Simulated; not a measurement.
# B7I: from a guess to a relaxed structure, part 2 of 2

The task: take a trial cell of B7I to zero force and stress.

DFT PBE, scalar-relativistic, plane waves, PAW. The steps go on from the part before.

## 4. Full relaxation

The end of the coarse run is made exact in the group found at a tolerance of 0.06 Å and reduced to its primitive cell.

input.yaml reads:

```yaml
crystal:
  lattice:
    - [-2.69656502, 2.69656502, 2.69656502]
    - [2.69656502, -2.69656502, 2.69656502]
    - [2.69656502, 2.69656502, -2.69656502]
  atoms:
    - { symbol: B, position: [0.5, 0.5, 0.5] }
    - { symbol: B, position: [0.0, 0.0, 0.5] }
    - { symbol: B, position: [0.0, 0.5, 0.0] }
    - { symbol: B, position: [0.5, 0.0, 0.0] }
    - { symbol: B, position: [0.0, 0.5, 0.5] }
    - { symbol: B, position: [0.5, 0.0, 0.5] }
    - { symbol: B, position: [0.5, 0.5, 0.0] }
    - { symbol: I, position: [0.0, 0.0, 0.0] }
basis:
  ecutwfc: 420
kpoints:
  mp_grid: { grid: [10, 10, 10] }
hamiltonian:
  xc: pbe
scf:
  occupations: { method: gaussian, width: 0.1 }
output:
  forces: true
  stress: true
  eigenvalues: true
  write_density: true
  write_potential: true
  elf: true
  volumetric_format: npy
relax:
  adjacent_minimum: "off"
  f_tol: 0.01
  max_steps: 80
  cell: { stress_tol: 0.05 }
```

On the command line:

```bash
> dft run input.yaml --threads 1 --pin off --max-ram 2048MiB --backend cpu --events-out ev --progress --plain --runs-dir out
```

The program printed, shortened:

```text
Warning: RAYON_NUM_THREADS=1 ignored (pool sized by the plan → 1); use --threads N
[...]
Pseudopotentials: kind: paw
Pseudopotential: B, paw, valence charge 3, recommended cutoff 420 eV (normal), B.paw
Pseudopotential: I, paw, valence charge 17, recommended cutoff 420 eV (normal), I.paw
Functional definition: PBE
[...]
Crystal: 8 atoms, lattice volume = 78.432 Å³
Basis set: ecut = 420 eV, 1505 PW (Γ), exchange–correlation on 64×64×64 points (8 copies of the dense FFT grid, shifted against one another)
Bands: 27, of which v1, the nominal top of the filled ones, is band 19 counted from 1 (18 counted from 0)
Symmetry: 48 space group operations
Space group: Im-3m (ITA 229), of the structure as read, at distance tolerance 4.3e-5 Å
k-points: 47 of 1000
[...]
SCF iter   1: F=—  HF=-8583.329886 eV  |F-HF|=—  |Δ(HF+E_count)|=         —  Δρ=5.42e-3  dr2=2.62e-2  ethr=1.77e-3  ⟨swp⟩=5.9  Hψ=6361  notcnv=0  defer=5
[...]
  P = ⅓ Tr σ = -0.0331 GPa (-0.331 kbar)
--- Band table (eV; the first three rows and the last of 47) ---
[... band rows left out ...]
[...]
--- Relaxed structure (2 steps of the walk, 2 accepted, 1 SCFs on fresh bases) ---
  F+E_penalty+E_count = -8583.32109595 eV   max|allowed force component| = 4.497e-30 eV/Å   (the final SCF, on the basis selected at the relaxed cell)
  cell:  # Å, volume = 78.1964 Å³
    - [-2.693863811260987, 2.693863811260987, 2.693863811260987]
    - [2.693863811260987, -2.693863811260987, 2.693863811260987]
    - [2.693863811260987, 2.693863811260987, -2.693863811260987]
  atoms:
    - { symbol: B, position: [0.5, 0.5, 0.5] }
    - { symbol: B, position: [0.0, 0.0, 0.5] }
    - { symbol: B, position: [0.0, 0.5, 0.0] }
    - { symbol: B, position: [0.5, 0.0, 0.0] }
    - { symbol: B, position: [5.805025799262959e-36, 0.5, 0.5] }
    - { symbol: B, position: [0.5, -1.273066121286049e-35, 0.5] }
    - { symbol: B, position: [0.5, 0.5, -1.8440907991666883e-36] }
    - { symbol: I, position: [4.126736461108703e-37, 1.4298269992010441e-36, 2.4934787912896255e-36] }
```

Run time: 17 s. Hardware: 1 thread of Arm Neoverse V2, shared host; peak memory 0.39 GiB.

Relaxation path:

| step | energy from step 1 (eV/cell) | largest force component (eV/Å) | pressure (GPa) | volume (Å³) |
| --- | --- | --- | --- | --- |
| 1 | 0.0000 | 0.0000 | -0.40 | 78.43 |
| 2 | -0.0006 | 0.0000 | -0.03 | 78.20 |
| 3 | -0.0003 | 0.0000 | -0.03 | 78.20 |

Step 1 is the start. Step 3 repeats the geometry before it on a plane-wave basis chosen anew for that cell, so its energy need not be comparable with the rows above.

Lengths and angles in the start's conventional setting:

|  | before | after | change |
| --- | --- | --- | --- |
| a (Å) | 5.393 | 5.388 | -0.1 % |
| b (Å) | 5.393 | 5.388 | -0.1 % |
| c (Å) | 5.393 | 5.388 | -0.1 % |
| volume (Å³/atom) | 9.80 | 9.77 | -0.3 % |
| shortest distance (Å) | 2.335 | 2.333 | -0.1 % |
| space group (0.01 Å) | Im-3m | Im-3m | same |

The run keeps the 48 symmetry operations of the start, so it could not have lowered the symmetry.

Axes a, b and c in the maps are those of this run's conventional cell (a, b, c = 5.388, 5.388, 5.388 Å).

Density in a lattice plane of the grid's cell (edges 5.39 and 5.39 Å, at 0.000 of the third edge), which holds B and I.

Ten even steps from ' ' (0.19 e/Å³) to '@' (19.08 e/Å³):
```
##**--                                      --**
::::..                                      ..::
                                                
                                                
                                                
                                                
                                                
                                                
                                                
                                                
                                                
                                                
                                                
                                                
                                                
                                                
                                                
::::..                                      ..::
##**--                                      --**
@@%%==..                                  ..==%%
```
Columns run along the first of these edges and rows up along the second, over one cell in 24 and 20 even steps from the bottom left corner. Atoms in the plane (fractional): B at (0.50, 0.00), B at (0.50, 0.50), B at (0.00, 0.50), I at (0.00, 0.00).

ELF in the same plane.

Ten even steps from '0' (0.02) to '9' (0.80):
```
334664336862126863346642
456654235787578753245665
666543224577777542235566
444432222344444322223444
333222222222222222222233
443322222344444322222334
777543224567776542234577
678753235786568753235787
126763236752125763236762
004763236740004763236740
126763236752125763236762
678753235786568753235787
777543224567776542234577
443322222344444322222334
333222222222222222222233
444432222344444322223444
666553224577777542234566
456654235787578753245665
324664336862126863346643
933564336850005863346533
```
Columns run along the first of these edges and rows up along the second, over one cell in 24 and 20 even steps from the bottom left corner. Atoms in the plane (fractional): B at (0.50, 0.00), B at (0.50, 0.50), B at (0.00, 0.50), I at (0.00, 0.00).

Both are smooth fields of the valence electrons: close to the nuclei they are not physical.

Maxima of ELF outside the ion cores: 0.76 in the shell around B, 0.7 Å from B; 0.72 on the B–B line, 0.8 Å from B; 0.57 in the shell around I, 0.8 Å from I.

## 5. Changed: occupations.method cold, occupations.width 0.005

input.yaml reads:

```yaml
crystal:
  lattice:
    - [-2.6938638113, 2.6938638113, 2.6938638113]
    - [2.6938638113, -2.6938638113, 2.6938638113]
    - [2.6938638113, 2.6938638113, -2.6938638113]
  atoms:
    - { symbol: B, position: [0.5, 0.5, 0.5] }
    - { symbol: B, position: [0.0, 0.0, 0.5] }
    - { symbol: B, position: [0.0, 0.5, 0.0] }
    - { symbol: B, position: [0.5, 0.0, 0.0] }
    - { symbol: B, position: [0.0, 0.5, 0.5] }
    - { symbol: B, position: [0.5, 0.0, 0.5] }
    - { symbol: B, position: [0.5, 0.5, 0.0] }
    - { symbol: I, position: [0.0, 0.0, 0.0] }
basis:
  ecutwfc: 420
kpoints:
  mp_grid: { grid: [10, 10, 10] }
hamiltonian:
  xc: pbe
scf:
  occupations: { method: cold, width: 0.005 }
output:
  forces: true
  eigenvalues: true
  stress: true
```

On the command line:

```bash
> dft run input.yaml --threads 1 --pin off --max-ram 2048MiB --backend cpu --events-out ev --progress --plain --runs-dir out
```

The program printed, shortened:

```text
Warning: RAYON_NUM_THREADS=1 ignored (pool sized by the plan → 1); use --threads N
[...]
[... 4 set-up lines as earlier in the session ...]
[...]
Crystal: 8 atoms, lattice volume = 78.196 Å³
Basis set: ecut = 420 eV, 1505 PW (Γ), exchange–correlation on 64×64×64 points (8 copies of the dense FFT grid, shifted against one another)
Bands: 27, of which v1, the nominal top of the filled ones, is band 19 counted from 1 (18 counted from 0)
[... 2 set-up lines as earlier in the session ...]
k-points: 47 of 1000
[...]
SCF iter   1: F=—  HF=-8583.320074 eV  |F-HF|=—  |Δ(HF+E_count)|=         —  Δρ=5.36e-3  dr2=2.55e-2  ethr=1.77e-3  ⟨swp⟩=6.2  Hψ=5969  notcnv=0
[...]
Free energy (F): -8583.311477 eV
[...]
E sigma→0 (E₀):  -8583.311466 eV
Entropy (-TS):   -0.000034 eV (-0.004 meV/atom)
Fermi energy:    11.530765 eV
[...]
--- Forces (eV/Å), atoms counted from 1 ---
  atom   1  B     -0.00000000     0.00000000     0.00000000
  atom   2  B     -0.00000000     0.00000000    -0.00000000
  atom   3  B      0.00000000    -0.00000000     0.00000000
  atom   4  B      0.00000000    -0.00000000    -0.00000000
  atom   5  B     -0.00000000    -0.00000000     0.00000000
  atom   6  B      0.00000000    -0.00000000     0.00000000
  atom   7  B      0.00000000     0.00000000     0.00000000
  atom   8  I     -0.00000000     0.00000000     0.00000000
[...]
--- Stress (GPa, compression-positive) ---
       -0.142948      -0.000000      -0.000000
       -0.000000      -0.142948       0.000000
        0.000000       0.000000      -0.142948
  P = ⅓ Tr σ = -0.1429 GPa (-1.429 kbar)
--- Band table (eV; the first three rows and the last of 47) ---
[... band rows left out ...]
[...]
```

Run time: 4.5 s. Hardware: 1 thread of Arm Neoverse V2, shared host; peak memory 0.37 GiB.

| run | ending | energy change | pressure (GPa) | gap (eV) | force (eV/Å) | cycles | time |
| --- | --- | --- | --- | --- | --- | --- | --- |
| step 4 | converged | 0 | 0.0 | 0.00 | 0.00 | - | 17 s |
| variant | converged | 0.0 meV/atom (σ→0) | -0.1 | 0.00 | 0.00 | 6 | 4.5 s |

Changing the smearing hardly moves the energy: 0.0 meV/atom.

## 6. Summary of results

This closing draws on all 2 parts. Changes of volume or cell count from the first structure of part 1.

| quantity | value |
| --- | --- |
| symmetry at the end (tolerance 0.05 Å) | space group Im-3m (No. 229) |
| conventional cell | a = 5.388 Å, b = 5.388 Å, c = 5.388 Å, α = 90.00°, β = 90.00°, γ = 90.00° |
| volume | 9.77 Å³/atom |
| energy over the elements | +2.62 eV/atom |
| gap on the mesh | none (metal) |

In words: The space group Im-3m (No. 229) is kept, and the volume per atom shrinks by 34.4 % from the first guess. The formation energy is positive, so the separate elements lie lower. No finished test with a distortion of lower symmetry is shown, so the end may be a saddle point. Spin-orbit coupling is left out for I. The final runs have no spin polarisation, so no magnetic state was tried and one may lie lower.
